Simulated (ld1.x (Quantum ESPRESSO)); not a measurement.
# Pseudopotential generation for europium: PAW, PBE

Do these settings give a usable potential? It is generated, then checked for transferability, scattering, ghosts and hardness.

The numbers are computed with ld1.x (Quantum ESPRESSO) 7.5 (PBE, scalar-relativistic, spin-unpolarised reference atom).

## Step 1: Settings

The settings as typed:

* element: europium (Eu, Z = 63)
* type: PAW
* frozen core: [Kr] 4d10
* valence charge: 17
* reference configuration: 4f7 5s2 5p6 5d0 6s1.75 6p0.25
* partial waves: 5s (bound): rcut 1.90, rcutus 2.40 bohr; 6s (bound): rcut 1.90, rcutus 2.40 bohr; 5p (bound): rcut 3.05, rcutus 3.45 bohr; 6p (bound): rcut 3.05, rcutus 3.45 bohr; 5d (bound, empty): rcut 2.85, rcutus 3.20 bohr; 5d channel at 1.75 Ry: rcut 2.85, rcutus 3.20 bohr; 4f (bound): rcut 0.65, rcutus 0.90 bohr; 4f channel at 0.45 Ry: rcut 0.65, rcutus 0.90 bohr
* local potential: all-electron potential smoothed inside 2.95 bohr (lloc = -2)
* core correction: a·sin(br)/r model core inside 0.80 bohr
* augmentation charge: GAUSS, radius 0.45 bohr

The nodes and maxima of the atom's own shells, from an earlier all-electron run, set the scale for the radii.

All-electron outer shells of the reference configuration (PBE, scalar-relativistic, ld1.x):

```csv
shell,level (eV),outermost node (bohr),outermost maximum (bohr)
4p,-258.66,0.30,0.55
4d,-135.16,0.27,0.57
5s,-45.02,0.67,1.23
5p,-24.12,0.72,1.41
6s,-3.82,1.67,3.60
4f,-3.06,–,0.60
5d,-1.81,0.82,2.13
6p,-1.36,2.02,4.86
```

## Step 2: Generating the potential

Contents of Eu.in:

```
 &input
   title='Eu', zed=63., rel=1, dft='PBE', iswitch=3,
   config='[Xe] 4f7 5d0 6s1.75 6p0.25',
   nld=4, rlderiv=3.75, eminld=-5.0, emaxld=5.0, deld=0.02
 /
 &inputp
   pseudotype=3, lpaw=.true., tm=.true., lloc=-2, rcloc=2.95,
   nlcc=.true., rcore=0.80,
   which_augfun='GAUSS', rmatch_augfun=0.45,
   file_pseudopw='Eu.UPF', file_wfcaegen='ae.wfc', file_wfcncgen='nc.wfc', file_beta='beta', file_chi='chi', file_wfcusgen='us.wfc'
 /
8
5S  1  0   2.00   0.00  1.90  2.40  0.0
6S  2  0   1.75   0.00  1.90  2.40  0.0
5P  2  1   6.00   0.00  3.05  3.45  0.0
6P  3  1   0.25   0.00  3.05  3.45  0.0
5D  3  2   0.00   0.00  2.85  3.20  0.0
5D  3  2   0.00   1.75  2.85  3.20  0.0
4F  4  3   7.00   0.00  0.65  0.90  0.0
4F  4  3   0.00   0.45  0.65  0.90  0.0
 &test
   configts(1)='4f7 5s2 5p6 5d0 6s1.75 6p0.25'
 /
```

The run is started by

```
$ ld1.x < Eu.in > Eu.out
```

What the program wrote to Eu.out (without the banner and most projector matrices):

```text
     Program LD1 v.7.5
     --------------------------- All-electron run ----------------------------

     Eu
     scalar relativistic calculation

     atomic number is 63.00
     dft =PBE   lsd =0 sic =0 latt =0  beta=0.20 tr2=1.0E-14
     Exchange-correlation= PBE
                           (   1   4   3   4   0   0   0)
     mesh =1261 r(mesh) = 100.16965 a.u. xmin = -7.00 dx = 0.01250
     1 Ry =  13.60569312 eV, c = 137.03599908

     n l     nl                  e(Ry)          e(Ha)          e(eV)
     1 0     1S 1( 2.00)     -3555.2618     -1777.6309    -48371.8006
     2 0     2S 1( 2.00)      -583.8364      -291.9182     -7943.4990
     2 1     2P 1( 6.00)      -520.1441      -260.0721     -7076.9211
     3 0     3S 1( 2.00)      -128.4947       -64.2474     -1748.2595
     3 1     3P 1( 6.00)      -108.6766       -54.3383     -1478.6203
     4 0     4S 1( 2.00)       -25.5287       -12.7643      -347.3355
     4 1     4P 1( 6.00)       -19.0110        -9.5055      -258.6577
     3 2     3D 1(10.00)       -82.1967       -41.0984     -1118.3431
     5 0     5S 1( 2.00)        -3.3087        -1.6544       -45.0176
     5 1     5P 1( 6.00)        -1.7730        -0.8865       -24.1234
     4 2     4D 1(10.00)        -9.9344        -4.9672      -135.1646
     4 3     4F 1( 7.00)        -0.2247        -0.1124        -3.0575
     5 2     5D 1( 0.00)        -0.1334        -0.0667        -1.8146
     6 0     6S 1( 1.75)        -0.2808        -0.1404        -3.8202
     6 1     6P 1( 0.25)        -0.0998        -0.0499        -1.3583

     final scf error:  5.9E-15 reached in  34 iterations

     Etot =  -21688.089558 Ry,  -10844.044779 Ha, -295081.490948 eV

     Ekin =   23237.097710 Ry,   11618.548855 Ha,  316156.820511 eV
     Encl =  -52863.950390 Ry,  -26431.975195 Ha, -719250.686277 eV
     Eh   =    8422.741736 Ry,    4211.370868 Ha,  114597.239308 eV
     Exc  =    -483.978613 Ry,    -241.989307 Ha,   -6584.864490 eV

     normalization and overlap integrals

     s(1S/1S) =  1.000000  <r> =   0.0223  <r2> =    0.0007  r(max) =   0.0142
     s(2S/2S) =  1.000000  <r> =   0.0951  <r2> =    0.0107  r(max) =   0.0806
     s(2P/2P) =  1.000000  <r> =   0.0839  <r2> =    0.0086  r(max) =   0.0652
     s(3S/3S) =  1.000000  <r> =   0.2495  <r2> =    0.0711  r(max) =   0.2275
     s(3P/3P) =  1.000000  <r> =   0.2480  <r2> =    0.0713  r(max) =   0.2247
     s(4S/4S) =  1.000000  <r> =   0.5660  <r2> =    0.3615  r(max) =   0.5256
     s(4P/4P) =  1.000000  <r> =   0.5994  <r2> =    0.4086  r(max) =   0.5526
     s(3D/3D) =  1.000000  <r> =   0.2259  <r2> =    0.0600  r(max) =   0.1839
     s(5S/5S) =  1.000000  <r> =   1.3808  <r2> =    2.1466  r(max) =   1.2298
     s(5P/5P) =  1.000000  <r> =   1.6294  <r2> =    3.0237  r(max) =   1.4111
     s(4D/4D) =  1.000000  <r> =   0.6541  <r2> =    0.4967  r(max) =   0.5737
     s(4F/4F) =  1.000000  <r> =   0.9762  <r2> =    1.3406  r(max) =   0.5956
     s(5D/5D) =  1.000000  <r> =   3.3064  <r2> =   13.8455  r(max) =   2.1316
     s(6S/6S) =  1.000000  <r> =   4.2419  <r2> =   20.4703  r(max) =   3.6034
     s(6P/6P) =  1.000000  <r> =   5.9896  <r2> =   41.3781  r(max) =   4.8640

     ------------------------ End of All-electron run ------------------------

     --------------------- Generating PAW atomic setup --------------------

      Generating local potential from pseudized AE potential:
      Matching radius rcloc =   2.9500
      Enforcing V''(0)=0 (lloc=-2)

      Local pseudo, rcloc= 2.950 Estimated cut-off energy=     3.85 Ry

      Computing core charge for nlcc:

       r > 0.80 : true rho core
       r < 0.80 : rho core = a sin(br)/r    a=  46.37  b=   3.25

      Integrated core pseudo-charge :  15.71
      Wfc-us  5S rcutus= 2.415  Estimated cut-off energy=     9.66 Ry
      Wfc-us  6S rcutus= 2.415  Estimated cut-off energy=    19.62 Ry
      Wfc-us  5P rcutus= 3.428  Estimated cut-off energy=     7.60 Ry
      Wfc-us  6P rcutus= 3.428  Estimated cut-off energy=    14.25 Ry
      Wfc-us  5D rcutus= 3.180  Estimated cut-off energy=    11.25 Ry
      Wfc-us  5D rcutus= 3.180  Estimated cut-off energy=    10.00 Ry
      Wfc-us  4F rcutus= 0.911  Estimated cut-off energy=   187.45 Ry
      Wfc-us  4F rcutus= 0.911  Estimated cut-off energy=   190.30 Ry

     Required augmentation: GAUSS   radius:    0.450000
     Message from routine us2paw:
     GAUSS augmentation functions are ususally harder than BESSEL; use BESSEL instead unless you have discontinuity in local potential

     Estimated PAW energy = -641.934249 Ryd

     The PAW screened D coefficients
    -2.07268    -0.26999     0.00000     0.00000     0.00000     0.00000
     0.00000     0.00000
    -0.26999    -0.37322     0.00000     0.00000     0.00000     0.00000
     0.00000     0.00000
     0.00000     0.00000    -1.66295    -0.14314     0.00000     0.00000
     0.00000     0.00000
     0.00000     0.00000    -0.14314    -0.76127     0.00000     0.00000
     0.00000     0.00000
     0.00000     0.00000     0.00000     0.00000    -0.27736    -0.08511
     0.00000     0.00000
     0.00000     0.00000     0.00000     0.00000    -0.08511     0.22022
     0.00000     0.00000
     0.00000     0.00000     0.00000     0.00000     0.00000     0.00000
   -15.48440    -9.68675
     0.00000     0.00000     0.00000     0.00000     0.00000     0.00000
    -9.68675    -6.22753

     The PAW descreened D coefficients (US)
    -7.85198    -8.28668     0.00000     0.00000     0.00000     0.00000
     0.00000     0.00000
    -8.28668    -5.78170     0.00000     0.00000     0.00000     0.00000
     0.00000     0.00000
     0.00000     0.00000    19.21338    -7.33507     0.00000     0.00000
     0.00000     0.00000
     0.00000     0.00000    -7.33507   -14.71746     0.00000     0.00000
     0.00000     0.00000
     0.00000     0.00000     0.00000     0.00000     3.19215     5.04452
     0.00000     0.00000
     0.00000     0.00000     0.00000     0.00000     5.04452     4.92169
     0.00000     0.00000
     0.00000     0.00000     0.00000     0.00000     0.00000     0.00000
    -7.96180    -4.72465
     0.00000     0.00000     0.00000     0.00000     0.00000     0.00000
    -4.72465    -2.91181

     ------------------- End of pseudopotential generation -------------------

     [... the all-electron block is printed once more ...]


     Computing logarithmic derivative in   3.76457
     Computing logarithmic derivative in   3.76457
     Computing the partial wave expansion
     R is outside the sphere for l=    0 j= 0.00
     R is outside the sphere for l=    0 j= 0.00
     R is outside the sphere for l=    1 j= 0.00
     R is outside the sphere for l=    1 j= 0.00
     R is outside the sphere for l=    2 j= 0.00
     R is outside the sphere for l=    2 j= 0.00
     R is outside the sphere for l=    3 j= 0.00
     R is outside the sphere for l=    3 j= 0.00

     ---------------------- Testing the pseudopotential ----------------------

     Eu
     scalar relativistic calculation

     atomic number is 63.00   valence charge is 17.00
     dft = SLA  PW   PBX  PBC   lsd =0 sic =0 latt =0  beta=0.20 tr2=1.0E-14
     mesh =1261 r(mesh) = 100.16965 xmin = -7.00 dx = 0.01250

     n l     nl             e AE (Ry)        e PS (Ry)    De AE-PS (Ry)
     4 3     4F   1( 7.00)       -0.22472       -0.22486        0.00014
     1 0     5S   1( 2.00)       -3.30874       -3.30883        0.00009
     2 1     5P   1( 6.00)       -1.77304       -1.77317        0.00013
     3 2     5D   1( 0.00)       -0.13337       -0.13343        0.00006
     2 0     6S   1( 1.75)       -0.28078       -0.28080        0.00002
     3 1     6P   1( 0.25)       -0.09983       -0.09983       -0.00000

     eps = 1.4E-15  iter = 16

     Etot =  -21688.089558 Ry,  -10844.044779 Ha, -295081.490948 eV
     Etotps =  -641.934257 Ry,    -320.967129 Ha,   -8733.960508 eV

     Ekin =     369.521995 Ry,     184.760998 Ha,    5027.602872 eV
     Encl =    -704.295530 Ry,    -352.147765 Ha,   -9582.428849 eV
     Ehrt =     176.817663 Ry,      88.408831 Ha,    2405.726859 eV
     Ecxc =    -483.978385 Ry,    -241.989193 Ha,   -6584.861389 eV
     (Ecc =     -41.505195 Ry,     -20.752598 Ha,    -564.706948 eV)

     ---------------------- End of pseudopotential test ----------------------
```

It took 2.5 s on 1 thread, shared host. This counts the later configuration tests of the new file too.

All-electron and pseudo partial waves u(r) = r·R(r), from the program's wave files:

```
r (bohr)    6p AE    6p PS    5d AE   5d PS
   0.173   0.0686   0.0299   0.1328  0.0010
   0.345  -0.0558   0.1140  -0.1291  0.0078
   0.518  -0.0959   0.2386  -0.2248  0.0255
   0.690  -0.0099   0.3815  -0.1215  0.0567
   0.862   0.0900   0.5194   0.0451  0.1025
   1.035   0.1555   0.6303   0.2046  0.1615
   1.208   0.1797   0.6955   0.3330  0.2298
   1.380   0.1704   0.7052   0.4267  0.3016
   1.553   0.1382   0.6586   0.4910  0.3718
   1.725   0.0922   0.5638   0.5310  0.4340
   1.898   0.0389   0.4337   0.5531  0.4843
   2.070  -0.0165   0.2873   0.5618  0.5196
   2.242  -0.0712   0.1408   0.5612  0.5397
   2.415  -0.1238   0.0075   0.5541  0.5458
   2.588  -0.1727  -0.1027   0.5425  0.5408
   2.760  -0.2173  -0.1868   0.5282  0.5285
   2.932  -0.2576  -0.2480   0.5122  0.5125
   3.105  -0.2939  -0.2923   0.4952  0.4952
   3.278  -0.3260  -0.3259   0.4778  0.4778
   3.450  -0.3539  -0.3539   0.4603  0.4603
   3.623  -0.3781  -0.3781   0.4428  0.4428
   3.795  -0.3983  -0.3983   0.4253  0.4253
   3.968  -0.4151  -0.4151   0.4079  0.4079
   4.140  -0.4284  -0.4284   0.3907  0.3907
   4.312  -0.4384  -0.4384   0.3737  0.3737
   4.485  -0.4456  -0.4456   0.3568  0.3568
```

## Step 3: Testing the new file in other configurations

Contents of Eu.test.in:

```
 &input
   title='Eu', zed=63., rel=1, dft='PBE', iswitch=2,
   config='[Xe] 4f7 5d0 6s1.75 6p0.25'
 /
 &test
   file_pseudo='Eu.UPF', nconf=8,
   configts(1)='4f7 5s2 5p6 5d0 6s1.75 6p0.25',
   configts(2)='4f7 5s2 5p6 5d0 6s2 6p0',
   configts(3)='4f7 5s2 5p6 5d0 6s1 6p0',
   configts(4)='4f7 5s2 5p6 5d0 6s0 6p0',
   configts(5)='4f6 5s2 5p6 5d0 6s2 6p0',
   configts(6)='4f6 5s2 5p6 5d0 6s0 6p0',
   configts(7)='4f7 5s2 5p6 5d0 6s1 6p1',
   configts(8)='4f7 5s1 5p6 5d0 6s2 6p0'
 /
```

The run is started by

```
$ ld1.x < Eu.test.in > Eu.test.out
```

Eu.test.out, the pseudopotential blocks:

```text
     ---------------------- Testing the pseudopotential ----------------------

     Eu
     scalar relativistic calculation

     atomic number is 63.00   valence charge is 17.00
     dft =SLA  PW   PBX  PBC   lsd =0 sic =0 latt =0  beta=0.20 tr2=1.0E-14
     mesh =1261 r(mesh) = 100.16965 xmin = -7.00 dx = 0.01250

     n l     nl             e AE (Ry)        e PS (Ry)    De AE-PS (Ry)
     4 3     4F   1( 7.00)       -0.22472       -0.22486        0.00014
     1 0     5S   1( 2.00)       -3.30874       -3.30883        0.00009
     2 1     5P   1( 6.00)       -1.77304       -1.77317        0.00013
     3 2     5D   1( 0.00)       -0.13337       -0.13343        0.00006
     2 0     6S   1( 1.75)       -0.28078       -0.28080        0.00002
     3 1     6P   1( 0.25)       -0.09983       -0.09983       -0.00000

     eps = 1.2E-15  iter = 16

     Etot =  -21688.089558 Ry,  -10844.044779 Ha, -295081.490949 eV
     Etotps =  -641.934257 Ry,    -320.967129 Ha,   -8733.960510 eV

     Ekin =     369.521995 Ry,     184.760998 Ha,    5027.602872 eV
     Encl =    -704.295530 Ry,    -352.147765 Ha,   -9582.428852 eV
     Ehrt =     176.817663 Ry,      88.408831 Ha,    2405.726860 eV
     Ecxc =    -483.978385 Ry,    -241.989193 Ha,   -6584.861390 eV
     (Ecc =     -41.505195 Ry,     -20.752598 Ha,    -564.706948 eV)

     ---------------------- End of pseudopotential test ----------------------
```

7 tests gave no usable energy difference (4f7 5s2 5p6 5d0 6s2 6p0; 4f7 5s2 5p6 5d0 6s1 6p0; 4f7 5s2 5p6 5d0 6s0 6p0; 4f6 5s2 5p6 5d0 6s2 6p0; others); the test run stopped with "negative rho".

## Step 4: Scattering by logarithmic derivatives

Taken from the files of the generation run. The phase is arctan(r·u′/u) with u = r·R, unwrapped, with energies in Ry. A pole is an energy at which the radial function vanishes at the test radius. The pseudo phase is shifted by a multiple of π to meet the all-electron one at the reference energy. Levels narrower than the energy grid can be missing from the poles. The last column is the largest difference on the grid between −1 and +1 Ry.

| channel | radius (bohr) | reference (Ry) | poles AE | poles PS | window around the reference with phases within 0.05 rad (Ry) | largest difference near zero (rad) |
| --- | --- | --- | --- | --- | --- | --- |
| s | 3.77 | -0.28 | -3.31, 0.81 | -3.31, 0.81 | below 2.7 | 0.000 |
| p | 3.77 | -0.10 | -1.75, 1.64 | -1.75, 1.60 | below 3.0 | 0.004 |
| d | 3.77 | -0.13 | 0.19, 3.21 | 0.19, 3.27 | below 4.6 | 0.003 |
| f | 3.77 | -0.22 | -0.21, 2.11 | -0.21, 2.13 | below 3.2 | 0.002 |

Phases (rad) along the scan:

| E (Ry) | p AE | p PS | d AE | d PS |
| --- | --- | --- | --- | --- |
| -5.00 | 1.447 | 1.446 | 1.451 | 1.451 |
| -4.48 | 1.439 | 1.439 | 1.444 | 1.444 |
| -3.96 | 1.429 | 1.429 | 1.436 | 1.436 |
| -3.44 | 1.417 | 1.417 | 1.425 | 1.426 |
| -2.92 | 1.400 | 1.400 | 1.413 | 1.413 |
| -2.40 | 1.374 | 1.374 | 1.395 | 1.396 |
| -1.88 | 1.242 | 1.241 | 1.371 | 1.371 |
| -1.36 | -1.792 | -1.793 | 1.330 | 1.331 |
| -0.84 | -1.881 | -1.881 | 1.243 | 1.244 |
| -0.32 | -2.083 | -2.084 | 0.715 | 0.716 |
| 0.20 | -3.186 | -3.187 | -1.576 | -1.575 |
| 0.72 | -4.410 | -4.414 | -1.836 | -1.834 |
| 1.24 | -4.635 | -4.639 | -2.385 | -2.380 |
| 1.76 | -4.731 | -4.738 | -4.183 | -4.183 |
| 2.28 | -4.806 | -4.818 | -4.548 | -4.546 |
| 2.80 | -4.903 | -4.933 | -4.660 | -4.656 |
| 3.32 | -5.150 | -5.294 | -4.725 | -4.718 |
| 3.84 | -6.747 | -7.138 | -4.781 | -4.767 |
| 4.36 | -7.574 | -7.623 | -4.852 | -4.819 |
| 4.88 | -7.724 | -7.740 | -5.004 | -4.896 |

## Step 5: Cutoff and ghost test in a Bessel basis

A separate test, outside the generator: the pseudo-atom's Hamiltonian at the reference potential is diagonalised in spherical Bessel functions j_l(qr) that vanish at 20 bohr, with q² up to the cutoff.

All-electron valence levels (Ry): 5s -3.3087, 6s -0.2808, 5p -1.7730, 6p -0.0998, 5d -0.1334, 4f -0.2247. The lowest levels of each channel (Ry) by cutoff; the last column sums, over occupied levels, occupation times the distance from the level at 400 Ry. A positive value at high cutoff is not a bound level.

```csv
cutoff (Ry),s #1,s #2,p #1,p #2,d #1,f #1,Σ f·Δε (mRy)
8,-3.3053,-0.2597,-1.7729,-0.0782,-0.1316,0.0810,2190.4
25,-3.3087,-0.2807,-1.7730,-0.0998,-0.1334,0.0809,2140.3
50,-3.3087,-0.2808,-1.7730,-0.0998,-0.1334,0.0809,2140.0
100,-3.3087,-0.2808,-1.7730,-0.0998,-0.1334,0.0791,2127.2
180,-3.3087,-0.2808,-1.7730,-0.0998,-0.1334,-0.2219,20.2
230,-3.3087,-0.2808,-1.7730,-0.0998,-0.1334,-0.2236,8.2
400,-3.3087,-0.2808,-1.7730,-0.0998,-0.1334,-0.2248,0.0
```

The sum stays within 10 mRy from 230 Ry and within 1 mRy only somewhere over 300 Ry. The sum leaves out empty levels, which can need more. Ghost test: no level below the all-electron spectrum of its channel (s, p, d, f tested).

## Step 6: Summary of results

```
                                                quantity                        value
               cutoffs for 10 and 1 mRy, occupied levels       230 Ry and over 300 Ry
                                            bound ghosts                   none found
                                     configuration tests  no usable energy difference
largest phase difference near zero energy, channels read                    0.004 rad
         lowest eigenvalue of the overlap (Bessel basis)                    0.086 (p)
```

In words: The test run broke off, so later configurations gave nothing; no test gave an energy difference. It counts as very hard, with 230 Ry needed at the looser tolerance. The tighter tolerance needs over 300 Ry, and converged work needs a cutoff nearer that. The slowest occupied level is 4f: taken alone it needs 260 Ry to come within 1 mRy, against 18 Ry for 6s. The Bessel-basis test finds no level below the valence levels. Near zero energy the phases of the channels with partial waves agree within 0.004 rad. All of this concerns the isolated atom, not yet a solid.
